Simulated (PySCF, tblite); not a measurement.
# C₅H₇GaOS: Lewis adducts

Aim: compute the Lewis adducts of C₅H₇GaOS (`COc1ccs[c]1[GaH2]`).

Computed with tblite 0.8.0 and PySCF 2.14.0 and routines of our own; the level stands in each step. Atoms count from 0.

## 1. The starting structure

15 atoms, charge 0, multiplicity 1; geometry from: start built from the parent or by distance geometry.

## 2. Geometry optimisation with GFN2-xTB

What the job is given:

```
{"job": {"kind": "relax", "xc": "GFN2-xTB", "basis": "xTB"}, "charge": 0, "multiplicity": 1}
C      0.417300     2.007500    -1.100700
O     -0.047800     1.057400    -0.427800
C     -0.466900     0.056000     0.303600
C     -1.562400     0.108500     1.148300
C     -1.849000    -1.050100     1.806500
S     -0.724900    -2.476800     1.353600
C      0.098400    -1.216300     0.256500
Ga     1.831200    -1.384500    -1.066800
H     -0.311500     2.492900    -1.865500
H      0.725300     2.972000    -0.538700
H      1.294000     1.857100    -1.785200
H     -2.139100     1.025700     1.311800
H     -2.629700    -1.283900     2.526500
H      1.981100    -2.956200    -1.480700
H      3.375200    -1.193300    -0.485200
```

Started as:

```sh
> OMP_NUM_THREADS=1 python redox_run.py task.json out
```

This one command runs all jobs of the session in turn.

Output:

```text
step      E/eV     max force
  0    -615.12672    7.317
  1    -615.96278    3.433
  2    -616.29037    1.697
  3    -616.41516    1.528
  4    -616.61293    1.376
  5    -616.83609    1.695
  6    -617.07531    1.605
  7    -617.24938    1.153
  8    -617.38434    1.155
  9    -617.46392    0.816
 10    -617.54422    0.859
 11    -617.63829    0.848
 12    -617.70314    0.839
 13    -617.78479    0.885
 14    -617.86534    0.893
 15    -617.94083    0.794
 16    -618.00864    0.690
 17    -618.06420    0.727
 18    -618.11960    0.684
 19    -618.18144    0.858
 20    -618.25051    0.810
 21    -618.32466    0.634
 22    -618.38934    0.854
 23    -618.44777    0.902
 24    -618.52785    1.050
 25    -618.57775    0.591
 26    -618.60247    0.431
 27    -618.61929    0.505
 28    -618.63676    0.732
 29    -618.65666    0.582
 30    -618.66711    0.201
 31    -618.67133    0.164
 32    -618.67542    0.246
 33    -618.67971    0.254
 34    -618.68373    0.172
 35    -618.68750    0.159
 36    -618.69234    0.286
 37    -618.69975    0.443
 38    -618.70912    0.428
 39    -618.71684    0.218
 40    -618.72192    0.189
 41    -618.72644    0.207
 42    -618.73224    0.320
 43    -618.73945    0.305
 44    -618.74592    0.203
 45    -618.75108    0.165
 46    -618.75645    0.212
 47    -618.76316    0.276
 48    -618.77015    0.240
 49    -618.77590    0.205
 50    -618.78005    0.273
 51    -618.78445    0.248
 52    -618.78916    0.176
 53    -618.79410    0.168
 54    -618.79599    0.134
 55    -618.79800    0.114
 56    -618.79921    0.105
 57    -618.80053    0.114
 58    -618.80227    0.177
 59    -618.80496    0.216
 60    -618.80830    0.203
 61    -618.81151    0.185
 62    -618.81379    0.111
 63    -618.81540    0.120
 64    -618.81640    0.088
 65    -618.81745    0.059
 66    -618.81814    0.081
 67    -618.81881    0.098
 68    -618.81937    0.075
 69    -618.81979    0.048
 70    -618.82008    0.045
 71    -618.82032    0.051
 72    -618.82049    0.036
 73    -618.82059    0.024
 74    -618.82067    0.032
 75    -618.82079    0.050
 76    -618.82098    0.061
 77    -618.82119    0.047
 78    -618.82134    0.026
 79    -618.82144    0.027
 80    -618.82157    0.039
 81    -618.82178    0.057
 82    -618.82211    0.059
 83    -618.82254    0.051
 84    -618.82301    0.049
 85    -618.82348    0.056
 86    -618.82393    0.073
 87    -618.82428    0.059
 88    -618.82448    0.038
 89    -618.82459    0.034
 90    -618.82470    0.036
 91    -618.82479    0.029
 92    -618.82485    0.017
 93    -618.82489    0.017
 94    -618.82491    0.015
 95    -618.82495    0.021
 96    -618.82499    0.019
 97    -618.82503    0.017
 98    -618.82505    0.012
 99    -618.82508    0.011
100    -618.82510    0.013
101    -618.82512    0.011
102    -618.82514    0.014
103    -618.82516    0.014
104    -618.82520    0.013
105    -618.82525    0.019
106    -618.82531    0.023
107    -618.82536    0.020
108    -618.82540    0.011
109    -618.82541    0.006
```

The steps of the relaxation: (not every step is listed)

```csv
step,energy from step 0 (eV),largest force (eV/Å)
0,0.0000,7.3175
1,-0.8361,3.4328
2,-1.1637,1.6969
3,-1.2884,1.5284
4,-1.4862,1.3761
5,-1.7094,1.6946
6,-1.9486,1.6054
7,-2.1227,1.1533
8,-2.2576,1.1547
17,-2.9375,0.7273
26,-3.4758,0.4313
35,-3.5608,0.1588
44,-3.6192,0.2028
53,-3.6674,0.1675
62,-3.6871,0.1113
71,-3.6936,0.0508
80,-3.6948,0.0394
89,-3.6979,0.0340
98,-3.6983,0.0119
104,-3.6985,0.0134
105,-3.6985,0.0191
106,-3.6986,0.0233
107,-3.6986,0.0198
108,-3.6987,0.0112
109,-3.6987,0.0059
```

Close pairs (by a distance rule), those that changed most:

```csv
bond,before (Å),after (Å),change (Å)
O1–Ga7,3.147,2.225,-0.922
C6–Ga7,2.187,2.002,-0.185
C0–O1,1.254,1.414,+0.160
C4–S5,1.872,1.718,-0.154
S5–C6,1.863,1.729,-0.134
Ga7–H14,1.661,1.557,-0.104
O1–C2,1.309,1.400,+0.091
Ga7–H13,1.632,1.556,-0.076
```

The next job starts from the end point, and lists it.

## 3. Vibrational analysis with GFN2-xTB

What the job is given:

```
{"job": {"kind": "ir", "xc": "GFN2-xTB", "basis": "xTB"}, "charge": 0, "multiplicity": 1}
C      0.311102     1.759798    -1.027745
O      0.639220     0.422998    -0.706307
C     -0.174219    -0.224516     0.231512
C     -1.305587     0.231139     0.931879
C     -1.781719    -0.754330     1.744965
S     -0.858362    -2.199630     1.646659
C      0.224690    -1.517108     0.484299
Ga     1.787092    -1.481573    -0.766178
H     -0.695520     1.817954    -1.453107
H      0.375296     2.396527    -0.140136
H      1.037999     2.091122    -1.767152
H     -1.744496     1.209655     0.852557
H     -2.628275    -0.712468     2.400438
H      1.612047    -1.954263    -2.238613
H      3.191905    -1.069324    -0.236893
```

Output:

```text
mode    cm-1     km/mol
  1      66.3      1.15
  2      97.4      1.23
  3     135.9      8.59
  4     184.3      0.04
  5     215.2      4.21
  6     242.8      0.03
  7     265.7     20.97
  8     282.2      3.12
  9     380.1     41.53
 10     428.2      6.82
 11     438.4     82.71
 12     472.2    155.35
 13     568.0     38.62
 14     570.7     16.83
 15     638.3      3.41
 16     687.2    458.71
 17     732.9     18.77
 18     805.9      4.23
 19     815.5      0.19
 20     902.0     29.45
 21     973.8     36.02
 22    1071.9     37.04
 23    1089.0     48.18
 24    1126.6      1.10
 25    1145.9     38.67
 26    1186.0     60.78
 27    1358.6     42.17
 28    1399.4      2.11
 29    1421.3     67.61
 30    1459.0      6.21
 31    1471.9     14.09
 32    1510.1     39.72
 33    1660.0    200.34
 34    1688.0    666.33
 35    2948.6     22.22
 36    2956.1     18.68
 37    3031.0      7.89
 38    3124.1     20.16
 39    3166.4      4.15
ZPE 255.504  H(298)-E 283.760  G(298)-E 163.213 kJ/mol  S 404.32 J/(mol K)
```

Which atoms move in the most intense modes:

```csv
cm⁻¹,km/mol,atoms
438,82.7,"C6 21 %, C4 19 %, H13 16 %, H14 16 %"
472,155.3,"H14 43 %, H13 43 %"
687,458.7,"H14 46 %, H13 46 %"
1089,48.2,"O1 28 %, H11 27 %, C0 17 %, C6 10 %"
1186,60.8,"H11 28 %, H12 21 %, C2 12 %, C4 12 %"
1421,67.6,"C2 48 %, C3 34 %"
1660,200.3,"H14 54 %, H13 45 %"
1688,666.3,"H13 53 %, H14 45 %"
```

## 4. Geometry optimisation at PBE0-D3(BJ)/ma-def2-SVP

The job, as its differences from that of step 3:

```diff
@@ -1,2 +1,2 @@
-{"job": {"kind": "ir", "xc": "GFN2-xTB", "basis": "xTB"}, "charge": 0, "multiplicity": 1}
+{"job": {"xc": "PBE0", "basis": "ma-def2-SVP", "d3": "d3bj", "grid": 1, "kind": "geom"}, "charge": 0, "multiplicity": 1}
 C      0.311102     1.759798    -1.027745
```

Output:

```text
step   0  E = -2591.71462896  max force = 0.017534
step   1  E = -2591.71906281  max force = 0.006178
step   2  E = -2591.71943356  max force = 0.002704
step   3  E = -2591.71961874  max force = 0.003072
step   4  E = -2591.71972342  max force = 0.004080
step   5  E = -2591.71995976  max force = 0.003357
step   6  E = -2591.72042722  max force = 0.003212
step   7  E = -2591.72090748  max force = 0.003700
step   8  E = -2591.72121000  max force = 0.003524
step   9  E = -2591.72144605  max force = 0.001574
step  10  E = -2591.72151894  max force = 0.000874
step  11  E = -2591.72156375  max force = 0.000633
step  12  E = -2591.72160715  max force = 0.000575
step  13  E = -2591.72163783  max force = 0.000739
step  14  E = -2591.72166833  max force = 0.000419
step  15  E = -2591.72171309  max force = 0.000786
step  16  E = -2591.72206087  max force = 0.002973
step  17  E = -2591.72247724  max force = 0.002196
step  18  E = -2591.72285906  max force = 0.008536
step  19  E = -2591.72348836  max force = 0.003944
step  20  E = -2591.72422621  max force = 0.003985
step  21  E = -2591.72505957  max force = 0.008916
step  22  E = -2591.72595581  max force = 0.005753
step  23  E = -2591.72659171  max force = 0.004173
step  24  E = -2591.72702774  max force = 0.007442
step  25  E = -2591.72765347  max force = 0.004953
step  26  E = -2591.72799195  max force = 0.004547
step  27  E = -2591.72844186  max force = 0.004309
step  28  E = -2591.72865168  max force = 0.003068
step  29  E = -2591.72905111  max force = 0.002129
step  30  E = -2591.72922004  max force = 0.001779
step  31  E = -2591.72918123  max force = 0.002273
step  32  E = -2591.72932493  max force = 0.001275
step  33  E = -2591.72934494  max force = 0.000698
step  34  E = -2591.72934761  max force = 0.000358
optimisation converged
```

Run time: 13 min. Hardware: 1 thread of Arm Neoverse V1, shared host; peak memory 0.92 GiB.

Step by step: (not every step is listed) (the energy doesn't fall at every step)

```csv
step,energy from step 0 (eV),largest force component (eV/Å)
0,0.0000,0.9016
1,-0.1207,0.3177
2,-0.1307,0.1390
3,-0.1358,0.1580
4,-0.1386,0.2098
5,-0.1451,0.1726
6,-0.1578,0.1652
7,-0.1708,0.1903
8,-0.1791,0.1812
10,-0.1875,0.0449
12,-0.1899,0.0296
14,-0.1916,0.0215
16,-0.2022,0.1529
18,-0.2240,0.4389
20,-0.2612,0.2049
22,-0.3082,0.2958
24,-0.3374,0.3827
26,-0.3636,0.2338
28,-0.3816,0.1578
29,-0.3924,0.1095
30,-0.3970,0.0915
31,-0.3960,0.1169
32,-0.3999,0.0656
33,-0.4004,0.0359
34,-0.4005,0.0184
```

Close pairs (by a distance rule), those that changed most:

```csv
bond,before (Å),after (Å),change (Å)
O1–Ga7,2.225,3.316,+1.092
C6–Ga7,2.002,1.934,-0.067
O1–C2,1.400,1.345,-0.055
C2–C3,1.406,1.427,+0.020
C4–H12,1.071,1.090,+0.018
C2–C6,1.376,1.392,+0.016
C3–H11,1.075,1.090,+0.014
Ga7–H13,1.556,1.570,+0.014
```

The end geometry:

```
C    -0.0011    2.1352   -0.9842
O     0.4998    0.8310   -0.8623
C    -0.0555    0.0174    0.0543
C    -1.1043    0.3782    0.9519
C    -1.4534   -0.6690    1.7704
S    -0.5204   -2.0609    1.4509
C     0.3861   -1.2958    0.1911
Ga    1.7768   -2.2282   -0.7776
H    -1.0684    2.1355   -1.2671
H     0.1251    2.7081   -0.0488
H     0.5785    2.6214   -1.7787
H    -1.5837    1.3555    0.9984
H    -2.2207   -0.6733    2.5445
H     2.0440   -3.7208   -0.3713
H     2.5793   -1.5047   -1.9067
```

```csv
at the end point,value
point group (found at 0.08 Å tolerance),Cs
"rotational constants (GHz, main isotopes)","1.521, 0.980, 0.598"
dipole moment (D),2.85
```

## 5. Relaxing the molecule with GFN2-xTB

This step treats C2H6O, `COC`.

What the job is given:

```
{"job": {"kind": "relax", "xc": "GFN2-xTB", "basis": "xTB"}, "charge": 0, "multiplicity": 1}
O      0.089300    -0.192800    -0.814700
C      1.105200    -0.199700     0.085000
C     -1.078200     0.181400    -0.123000
H      2.090200    -0.480800    -0.352200
H      1.198000     0.834900     0.499000
H      0.855800    -0.918900     0.922100
H     -1.333000    -0.530800     0.681600
H     -1.898200     0.138300    -0.872400
H     -1.002100     1.180300     0.351400
```

Output:

```text
step      E/eV     max force
  0    -309.71701    2.130
  1    -309.80005    0.517
  2    -309.81837    0.433
  3    -309.84221    0.448
  4    -309.85748    0.458
  5    -309.87062    0.275
  6    -309.87541    0.179
  7    -309.87903    0.172
  8    -309.88254    0.221
  9    -309.88686    0.237
 10    -309.89040    0.165
 11    -309.89274    0.124
 12    -309.89439    0.133
 13    -309.89598    0.127
 14    -309.89702    0.078
 15    -309.89734    0.036
 16    -309.89741    0.016
 17    -309.89743    0.016
 18    -309.89744    0.009
```

The steps of the relaxation:

```csv
step,energy from step 0 (eV),largest force (eV/Å)
0,0.0000,2.1305
1,-0.0830,0.5167
2,-0.1014,0.4328
3,-0.1252,0.4478
4,-0.1405,0.4583
5,-0.1536,0.2746
6,-0.1584,0.1791
7,-0.1620,0.1724
8,-0.1655,0.2209
9,-0.1698,0.2375
10,-0.1734,0.1652
11,-0.1757,0.1240
12,-0.1774,0.1334
13,-0.1790,0.1270
14,-0.1800,0.0780
15,-0.1803,0.0357
16,-0.1804,0.0159
17,-0.1804,0.0162
18,-0.1804,0.0086
```

Close pairs (by a distance rule), those that changed most:

```csv
bond,before (Å),after (Å),change (Å)
O0–C1,1.357,1.404,+0.047
C1–H5,1.131,1.098,-0.034
C1–H3,1.114,1.088,-0.026
C2–H7,1.112,1.088,-0.024
C1–H4,1.118,1.098,-0.020
C2–H8,1.108,1.098,-0.011
C2–H6,1.104,1.098,-0.007
O0–C2,1.408,1.404,-0.004
```

The end geometry stands in the next job.

## 6. Harmonic vibrations with GFN2-xTB

What the job is given:

```
{"job": {"kind": "ir", "xc": "GFN2-xTB", "basis": "xTB"}, "charge": 0, "multiplicity": 1}
O      0.068176    -0.184609    -0.753435
C      1.153124    -0.191823     0.137147
C     -1.140352     0.175222    -0.137004
H      2.027479    -0.491169    -0.436924
H      1.321659     0.803670     0.568131
H      0.992264    -0.904872     0.956100
H     -1.406854    -0.531354     0.659788
H     -1.904926     0.153571    -0.910716
H     -1.083446     1.183350     0.293792
```

Output:

```text
mode    cm-1     km/mol
  1     211.1      0.00
  2     248.6      7.86
  3     413.5      3.36
  4     958.5     39.16
  5    1078.5     10.34
  6    1122.6      0.00
  7    1130.3     70.10
  8    1152.6     10.58
  9    1227.0     11.09
 10    1406.2      1.96
 11    1410.6      0.34
 12    1468.3      0.00
 13    1473.1     10.48
 14    1488.2      6.74
 15    1495.3      0.66
 16    2887.6    127.80
 17    2888.7      2.31
 18    2909.5     25.02
 19    2915.8     82.68
 20    3031.6     10.38
 21    3031.8     30.43
ZPE 203.062  H(298)-E 216.955  G(298)-E 138.065 kJ/mol  S 264.60 J/(mol K)
```

Which atoms move in the most intense modes:

```csv
cm⁻¹,km/mol,atoms
958,39.2,"C1 28 %, C2 28 %, O0 20 %, H3 12 %"
1130,70.1,"O0 53 %, C2 19 %, C1 19 %"
1153,10.6,"H6 17 %, H8 17 %, H4 17 %, H5 17 %"
1227,11.1,"O0 22 %, H7 15 %, H3 15 %, C2 13 %"
2888,127.8,"H6 29 %, H8 29 %, H4 17 %, H5 16 %"
2910,25.0,"H8 25 %, H6 25 %, H5 23 %, H4 22 %"
2916,82.7,"H5 26 %, H4 25 %, H8 23 %, H6 23 %"
3032,30.4,"H3 61 %, H7 33 %"
```

## 7. Relaxing the molecule at PBE0-D3(BJ)/ma-def2-SVP

This step treats C2H6O, `COC`.

The job, as its differences from that of step 6:

```diff
@@ -1,2 +1,2 @@
-{"job": {"kind": "ir", "xc": "GFN2-xTB", "basis": "xTB"}, "charge": 0, "multiplicity": 1}
+{"job": {"xc": "PBE0", "basis": "ma-def2-SVP", "d3": "d3bj", "grid": 1, "kind": "geom"}, "charge": 0, "multiplicity": 1}
 O      0.068176    -0.184609    -0.753435
```

Output:

```text
step   0  E = -154.73577453  max force = 0.012196
step   1  E = -154.73637255  max force = 0.002150
step   2  E = -154.73639041  max force = 0.000103
step   3  E = -154.73639499  max force = 0.000267
optimisation converged
```

Wall time 5.5 s (1 thread of Arm Neoverse V1, shared host).

Relaxation path:

```csv
step,energy from step 0 (eV),largest force component (eV/Å)
0,0.0000,0.6271
1,-0.0163,0.1106
2,-0.0168,0.0053
3,-0.0169,0.0137
```

Distances of close pairs at the start and the end, largest changes first:

```csv
bond,before (Å),after (Å),change (Å)
C1–H3,1.088,1.099,+0.011
C2–H7,1.088,1.099,+0.011
C1–H5,1.098,1.108,+0.011
C2–H6,1.098,1.108,+0.011
C2–H8,1.098,1.108,+0.011
C1–H4,1.098,1.108,+0.010
O0–C1,1.404,1.394,-0.010
O0–C2,1.404,1.394,-0.009
```

The end geometry:

```csv
atom,x (Å),y (Å),z (Å)
O0,0.0862,-0.1811,-0.7482
C1,1.1470,-0.1973,0.1562
C2,-1.1304,0.1773,-0.1691
H3,2.0527,-0.4921,-0.3915
H4,1.3165,0.7998,0.6094
H5,0.9776,-0.9231,0.9764
H6,-1.4277,-0.5280,0.6325
H7,-1.8983,0.1587,-0.9546
H8,-1.0946,1.1960,0.2662
```

```csv
at the end point,value
point group (found at 0.08 Å tolerance),C2v
"rotational constants (GHz, main isotopes)","40.050, 10.067, 8.971"
dipole moment (D),1.42
```

## 8. Single point (C₅H₇GaOS): wB97X-D3(BJ)/ma-def2-SVP

Geometry: PBE0-D3(BJ)/ma-def2-SVP.

What the job is given:

```
{"job": {"kind": "sp", "xc": "wB97X", "basis": "ma-def2-SVP", "d3": "d3bj", "grid": 2}, "charge": 0, "multiplicity": 1}
C     -0.001144     2.135203    -0.984214
O      0.499753     0.830975    -0.862337
C     -0.055507     0.017442     0.054269
C     -1.104296     0.378179     0.951879
C     -1.453408    -0.668960     1.770422
S     -0.520386    -2.060874     1.450881
C      0.386079    -1.295763     0.191140
Ga     1.776770    -2.228193    -0.777569
H     -1.068387     2.135485    -1.267117
H      0.125129     2.708070    -0.048808
H      0.578485     2.621385    -1.778659
H     -1.583745     1.355513     0.998377
H     -2.220720    -0.673323     2.544522
H      2.044040    -3.720819    -0.371324
H      2.579277    -1.504675    -1.906701
```

Output:

```text
coarse grid: 62120 points
cycle   1  E = -2592.4213979945  dE =  1.062e+00  |g| = 6.400e-01  |ddm| = 7.688e+00
cycle   2  E = -2592.4488701484  dE = -2.747e-02  |g| = 6.122e-01  |ddm| = 5.433e+00
cycle   3  E = -2592.5031918662  dE = -5.432e-02  |g| = 6.171e-02  |ddm| = 1.385e+00
cycle   4  E = -2592.5041171346  dE = -9.253e-04  |g| = 2.927e-02  |ddm| = 5.773e-01
cycle   5  E = -2592.5043105540  dE = -1.934e-04  |g| = 9.180e-03  |ddm| = 2.152e-01
cycle   6  E = -2592.5043291118  dE = -1.856e-05  |g| = 2.216e-03  |ddm| = 7.230e-02
cycle   7  E = -2592.5043304573  dE = -1.345e-06  |g| = 6.496e-04  |ddm| = 2.187e-02
final grid: 129888 points
cycle   8  E = -2592.5042961643  dE = -1.536e-07  |g| = 5.245e-04  |ddm| = 6.504e-03
cycle   9  E = -2592.5042961944  dE = -3.013e-08  |g| = 4.778e-04  |ddm| = 2.510e-03
cycle  10  E = -2592.5042962324  dE = -3.802e-08  |g| = 5.705e-05  |ddm| = 1.284e-03
cycle  11  E = -2592.5042962348  dE = -2.386e-09  |g| = 3.379e-05  |ddm| = 4.325e-04
converged SCF energy = -2592.5042962348
```

It took 17 s on 1 thread of Arm Neoverse V1, shared host; peak memory 1.1 GiB.

[end of part 1 of 3]
